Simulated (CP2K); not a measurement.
# SnSiH2Cl3F (SMILES [F][SnH2][Si](Cl)(Cl)Cl) at AM1

What is the energy change on altering one bond length of SnSiH2Cl3F at AM1? The job is set up through an ASE script.

Program for the calculation: CP2K 2026.2.

3 further runs of the same task are left out: 3 set aside as unsound or not needed.

## Step 1: Starting point

SnSiH2Cl3F: 8 atoms, total charge 0, spin state singlet. As SMILES, `[F][SnH2][Si](Cl)(Cl)Cl`. The shape comes from a force field and isn't a relaxed structure.

Bond lengths: F1–Sn2 1.931 Å, Sn2–Si3 2.533 Å, Si3–Cl4 1.992 Å, Si3–Cl5 2.116 Å, Si3–Cl6 2.111 Å, Sn2–H7 1.781 Å, Sn2–H8 1.743 Å. Some angles: F1–Sn2–Si3 111.0°, Sn2–Si3–Cl4 110.0°, Sn2–Si3–Cl5 108.4°, Sn2–Si3–Cl6 108.9°, Cl4–Si3–Cl5 109.3°, Cl4–Si3–Cl6 111.2°, Cl5–Si3–Cl6 109.0°, F1–Sn2–H7 108.5°, F1–Sn2–H8 110.2°, Si3–Sn2–H7 109.8°.

## Step 2: Energy and forces at AM1

molecule.xyz

```xyz
8

F     -0.737800    -1.616700     2.000400
Sn     0.440700    -1.075500     0.569800
Si    -0.432200     1.001900    -0.586900
Cl    -2.217500     0.635800    -1.390400
Cl     0.927100     1.533300    -2.119500
Cl    -0.533500     2.573800     0.818200
H      2.052600    -0.753300     1.254900
H      0.592600    -2.356300    -0.602400
```

job.py

```python
import numpy as np
from ase.io import read
from ase.calculators.cp2k import CP2K

atoms = read("molecule.xyz")
atoms.set_cell([14.3, 14.9, 14.1])
atoms.center()
inp = """
&FORCE_EVAL
    METHOD QUICKSTEP
    &DFT
        CHARGE 0
        MULTIPLICITY 1
        &QS
            METHOD AM1
            EPS_DEFAULT 1.0E-10
            &SE
                &COULOMB
                    CUTOFF [angstrom] 50
                    RC_RANGE [angstrom] 0
                &END COULOMB
                &EXCHANGE
                    CUTOFF [angstrom] 50
                    RC_RANGE [angstrom] 0
                &END EXCHANGE
            &END SE
        &END QS
        # no periodic images
        &POISSON
            PERIODIC NONE
            POISSON_SOLVER ANALYTIC
        &END POISSON
        # self-consistent field
        &SCF
            SCF_GUESS ATOMIC
            EPS_SCF 1.0E-06
            MAX_SCF 40
            &OT ON
                MINIMIZER CG
                PRECONDITIONER FULL_ALL
            &END OT
            &OUTER_SCF
                EPS_SCF 1.0E-06
                MAX_SCF 8
            &END OUTER_SCF
        &END SCF
        # extra output
        &PRINT
            &MOMENTS
                PERIODIC F
                REFERENCE COM
                MAX_MOMENT 1
            &END MOMENTS
            &MO_CUBES
                NLUMO 3
                NHOMO -1
                WRITE_CUBE F
            &END MO_CUBES
            &HIRSHFELD OFF
            &END HIRSHFELD
        &END PRINT
    &END DFT
    &SUBSYS
    &END SUBSYS
&END FORCE_EVAL
"""
calculator = CP2K(command="cp2k.psmp -s", label="molecule", inp=inp, basis_set=None, basis_set_file=None, potential_file=None, pseudo_potential=None, xc=None, cutoff=None, max_scf=None, charge=None, uks=False,
            force_eval_method=None, print_level="LOW", poisson_solver=None, stress_tensor=False)
atoms.calc = calculator
print("E / eV:", round(atoms.get_potential_energy(), 6))
forces = atoms.get_forces()
print(np.array2string(forces, precision=5, suppress_small=True))
print("largest force / (eV/A): %.4f" % np.linalg.norm(forces, axis=1).max())
```

Command:

```sh
$ OMP_NUM_THREADS=1 python job.py
```

What it wrote:

```text
E / eV: -1803.528598
[[-0.19308 -0.14454  0.23642]
 [ 2.28981 -0.9926  -0.39643]
 [ 0.67937  0.85945  0.13215]
 [-0.70479 -0.00758 -0.33718]
 [-0.30267 -0.06248  0.36678]
 [ 0.01178 -0.28703 -0.41136]
 [-1.54673 -0.28896 -0.54317]
 [-0.2337   0.92374  0.95279]]
largest force / (eV/A): 2.5270
```

molecule.out:

```text
CP2K| version string:                                       CP2K version 2026.2
 CP2K| Input file name                                              molecule.inp

 GLOBAL| Basis set file name                                           BASIS_SET
 GLOBAL| Potential file name                                           POTENTIAL
 GLOBAL| Coordinate file name                                      __STD_INPUT__
 GLOBAL| Method name                                                        CP2K
 GLOBAL| Project name                                                   molecule
 GLOBAL| Run type                                                   ENERGY_FORCE
 GLOBAL| FFT library                                                       FFTW3
 GLOBAL| Diagonalization library                                       ScaLAPACK
 GLOBAL| Global print level                                                  LOW
 GLOBAL| Total number of message passing processes                             1
 GLOBAL| Number of threads for this process                                    1
 GLOBAL| CPU model name                                                  UNKNOWN

 GENERATE|  Preliminary Number of Bonds generated:                             0
 GENERATE|  Achieved consistency in connectivity generation.

 *** WARNING in qs_kind_types.F:2264 :: Information provided in the input ***
 *** file regarding BASIS for KIND <F> will be ignored!                   ***

 *** WARNING in qs_kind_types.F:2264 :: Information provided in the input ***
 *** file regarding BASIS for KIND <Sn> will be ignored!                  ***

 *** WARNING in qs_kind_types.F:2264 :: Information provided in the input ***
 *** file regarding BASIS for KIND <Si> will be ignored!                  ***

 *** WARNING in qs_kind_types.F:2264 :: Information provided in the input ***
 *** file regarding BASIS for KIND <Cl> will be ignored!                  ***

 *** WARNING in qs_kind_types.F:2264 :: Information provided in the input ***
 *** file regarding BASIS for KIND <H> will be ignored!                   ***

                                   2008 - 2015

 SEMIEMPIRICAL|                             Coulomb Integral cutoff/taper values
 SEMIEMPIRICAL| Cutoff [a.u.]                                             94.486
 SEMIEMPIRICAL| Taper  [a.u.]                                             94.486
 SEMIEMPIRICAL| Range  [a.u.]                                              0.000

 SEMIEMPIRICAL|                            Exchange Integral cutoff/taper values
 SEMIEMPIRICAL| Cutoff [a.u.]                                             94.486
 SEMIEMPIRICAL| Taper  [a.u.]                                             94.486
 SEMIEMPIRICAL| Range  [a.u.]                                              0.000

 TOTAL NUMBERS AND MAXIMUM NUMBERS

  Total number of            - Atomic kinds:                                   5
                             - Atoms:                                          8
                             - Shell sets:                                    14
                             - Shells:                                        14
                             - Primitive Cartesian functions:                 84
                             - Cartesian basis functions:                     26
                             - Spherical basis functions:                     26

  Maximum angular momentum of the orbital basis functions:                     1

 SCF PARAMETERS         Density guess:                                    ATOMIC
                        --------------------------------------------------------
                        max_scf:                                              40
                        max_scf_history:                                       0
                        max_diis:                                              4
                        --------------------------------------------------------
                        eps_scf:                                        1.00E-06
                        eps_scf_history:                                0.00E+00
                        eps_diis:                                       0.00E+00
                        eps_eigval:                                     1.00E-05
                        --------------------------------------------------------
                        level_shift [a.u.]:                             0.000000
                        --------------------------------------------------------
                        Outer loop SCF in use
                        No variables optimised in outer loop
                        eps_scf                                         1.00E-06
                        max_scf                                                8
                        No outer loop optimization
                        step_size                                       5.00E-01

 Extrapolation method: initial_guess

 Number of electrons:                                                         38
 Number of occupied orbitals:                                                 19
 Number of molecular orbitals:                                                19

 Number of orbital functions:                                                 26
 Number of independent orbital functions:                                     26

 SCF WAVEFUNCTION OPTIMIZATION

  ----------------------------------- OT ---------------------------------------
  Minimizer      : CG                  : conjugate gradient
  Preconditioner : FULL_ALL            : diagonalization, state selective
  Precond_solver : DEFAULT
  Line search    : 2PNT                : 2 energies, one gradient
  stepsize       :    0.15000000                  energy_gap     :    0.08000000
  eps_taylor     :   0.10000E-15                  max_taylor     :             4
  ----------------------------------- OT ---------------------------------------

  Step     Update method      Time    Convergence         Total energy    Change
  ------------------------------------------------------------------------------
     1 OT CG       0.15E+00    0.0     0.32955088       -61.6100847642 -6.16E+01
     - OT LS       0.10E+00    0.0                      -63.7884752139
     2 OT CG       0.10E+00    0.0     0.16186738       -64.4193116656 -2.81E+00
     - OT LS       0.13E+00    0.0                      -65.1660555200
     3 OT CG       0.13E+00    0.0     0.12617126       -65.1444278886 -7.25E-01
     - OT LS       0.11E+00    0.0                      -65.4903014051
     4 OT CG       0.11E+00    0.0     0.10588652       -65.5063746885 -3.62E-01
     - OT LS       0.10E+00    0.0                      -65.7794403295
     5 OT CG       0.10E+00    0.0     0.06411742       -65.7840684214 -2.78E-01
     - OT LS       0.30E+00    0.0                      -65.9503982229
     6 OT CG       0.30E+00    0.0     0.08623756       -65.9675444985 -1.83E-01
     - OT LS       0.34E-01    0.0                      -64.8722530925
     7 OT CG       0.34E-01    0.0     0.08197878       -65.9731186957 -5.57E-03
     - OT LS       0.12E+00    0.0                      -66.0694467488
     8 OT CG       0.12E+00    0.0     0.04605198       -66.1601522893 -1.87E-01
     - OT LS       0.96E-01    0.0                      -66.2054333471
     9 OT CG       0.96E-01    0.0     0.03144549       -66.2075442060 -4.74E-02
     - OT LS       0.12E+00    0.0                      -66.2358198492
    10 OT CG       0.12E+00    0.0     0.01942410       -66.2369372348 -2.94E-02
     - OT LS       0.14E+00    0.0                      -66.2497878124
    11 OT CG       0.14E+00    0.0     0.01300636       -66.2501128109 -1.32E-02
     - OT LS       0.19E+00    0.0                      -66.2576747255
    12 OT CG       0.19E+00    0.0     0.01177536       -66.2582139565 -8.10E-03
     - OT LS       0.12E+00    0.0                      -66.2610407390
    13 OT CG       0.12E+00    0.0     0.00892836       -66.2623831600 -4.17E-03
     - OT LS       0.15E+00    0.0                      -66.2652594346
    14 OT CG       0.15E+00    0.0     0.00749548       -66.2653526361 -2.97E-03
[... 39 lines of this table left out ...]
    34 OT CG       0.20E+00    0.0     0.00120347       -66.2780282966 -8.17E-05
     - OT LS       0.16E+00    0.0                      -66.2780840912
    35 OT CG       0.16E+00    0.0     0.00118542       -66.2780865490 -5.83E-05
     - OT LS       0.17E+00    0.0                      -66.2781452323
    36 OT CG       0.17E+00    0.0     0.00120772       -66.2781452975 -5.87E-05
     - OT LS       0.20E+00    0.0                      -66.2782152390
    37 OT CG       0.20E+00    0.0     0.00120055       -66.2782168029 -7.15E-05
     - OT LS       0.20E+00    0.0                      -66.2782865418
    38 OT CG       0.20E+00    0.0     0.00105601       -66.2782865551 -6.98E-05
     - OT LS       0.16E+00    0.0                      -66.2783265191
    39 OT CG       0.16E+00    0.0     0.00102961       -66.2783293587 -4.28E-05
     - OT LS       0.16E+00    0.0                      -66.2783704776
    40 OT CG       0.16E+00    0.0     0.00085442       -66.2783704784 -4.11E-05

  Leaving inner SCF loop after reaching    40 steps.

  Core-core repulsion energy [eV]:                           2519.32626829378478
  Core Hamiltonian energy [eV]:                             -2990.84936391563633
  Two-electron integral energy [eV]:                        -2664.00616970836882
  Electronic energy [eV]:                                   -4322.85244876982142

  Total energy [eV]:                                        -1803.52618047603619

  Atomic reference energy [eV]:                              1798.30958543535485
  Heat of formation [kcal/mol]:                              -120.29754898642700

  outer SCF iter =    1 RMS gradient =   0.85E-03 energy =        -66.2783704784

  ----------------------------------- OT ---------------------------------------
  Minimizer      : CG                  : conjugate gradient
  Preconditioner : FULL_ALL            : diagonalization, state selective
  Precond_solver : DEFAULT
  Line search    : 2PNT                : 2 energies, one gradient
  stepsize       :    0.15000000                  energy_gap     :    0.08000000
  eps_taylor     :   0.10000E-15                  max_taylor     :             4
  ----------------------------------- OT ---------------------------------------

  Step     Update method      Time    Convergence         Total energy    Change
  ------------------------------------------------------------------------------
     1 OT CG       0.15E+00    0.0     0.00076420       -66.2784004527 -3.00E-05
     - OT LS       0.38E+00    0.0                      -66.2784351526
     2 OT CG       0.38E+00    0.0     0.00019156       -66.2784550473 -5.46E-05
     - OT LS       0.43E+00    0.0                      -66.2784588922
     3 OT CG       0.43E+00    0.0     0.00005748       -66.2784589492 -3.90E-06
     - OT LS       0.44E+00    0.0                      -66.2784593072
     4 OT CG       0.44E+00    0.0     0.00001575       -66.2784593073 -3.58E-07
     - OT LS       0.43E+00    0.0                      -66.2784593339
     5 OT CG       0.43E+00    0.0     0.00000432       -66.2784593339 -2.66E-08
     - OT LS       0.40E+00    0.0                      -66.2784593357
     6 OT CG       0.40E+00    0.0     0.00000100       -66.2784593357 -1.83E-09

  *** SCF run converged in     6 steps ***

  Core-core repulsion energy [eV]:                           2519.32626829378478
  Core Hamiltonian energy [eV]:                             -2990.91543666016969
  Two-electron integral energy [eV]:                        -2663.87886007884390
  Electronic energy [eV]:                                   -4322.85486669959118

  Total energy [eV]:                                        -1803.52859840580663

  Atomic reference energy [eV]:                              1798.30958543535485
  Heat of formation [kcal/mol]:                              -120.35330777597026

  outer SCF iter =    2 RMS gradient =   0.10E-05 energy =        -66.2784593357
  outer SCF loop converged in   2 iterations or   90 steps

 SE_DIPOLE| Dipole type                                             non-periodic
 SE_DIPOLE| Moment [a.u.]          -0.64005269       0.55239962       0.26793789
 SE_DIPOLE| Moment [Debye]         -1.62685150       1.40405966       0.68103012
 SE_DIPOLE| Derivative [a.u.]       0.00000000       0.00000000       0.00000000

 *** WARNING in qs_scf_post_se.F:140 :: Printing of MO cube files not ***
 *** implemented for Semi-Empirical method.                           ***

 ENERGY| Total FORCE_EVAL ( QS ) energy [hartree]            -66.278459335832579

 -------------------------------------------------------------------------------
 -                                                                             -
 -                                T I M I N G                                  -
 -                                                                             -
 -------------------------------------------------------------------------------
 SUBROUTINE                       CALLS  ASD         SELF TIME        TOTAL TIME
                                MAXIMUM       AVERAGE  MAXIMUM  AVERAGE  MAXIMUM
 CP2K                                 1  1.0    0.072    0.072    0.789    0.789
 qs_forces                            1  2.0    0.000    0.000    0.701    0.701
 qs_energies                          1  3.0    0.000    0.000    0.699    0.699
 scf_env_do_scf                       1  4.0    0.000    0.000    0.695    0.695
 scf_env_do_scf_inner_loop           90  5.0    0.007    0.007    0.680    0.680
 qs_scf_new_mos                      90  6.0    0.001    0.001    0.606    0.606
 qs_scf_loop_do_ot                   90  7.0    0.001    0.001    0.605    0.605
 ot_scf_mini                         90  8.0    0.001    0.001    0.564    0.564
 dbcsr_multiply_generic            1267 11.0    0.033    0.033    0.520    0.520
 ot_mini                             90  9.0    0.001    0.001    0.292    0.292
 qs_ot_get_derivative                46 10.0    0.000    0.000    0.241    0.241
 make_m2s                          2534 12.0    0.016    0.016    0.208    0.208
 qs_ot_get_p                         92  9.0    0.001    0.001    0.197    0.197
 qs_ot_get_derivative_diag           39 11.0    0.001    0.001    0.163    0.163
 multiply_cannon                   1267 12.0    0.086    0.086    0.150    0.150
 -------------------------------------------------------------------------------

 -------------------------------------------------------------------------------
```

Wall time 2 s (1 thread of Arm Neoverse N1, shared host); peak memory 0.14 GiB.

[end of part 1 of 2]
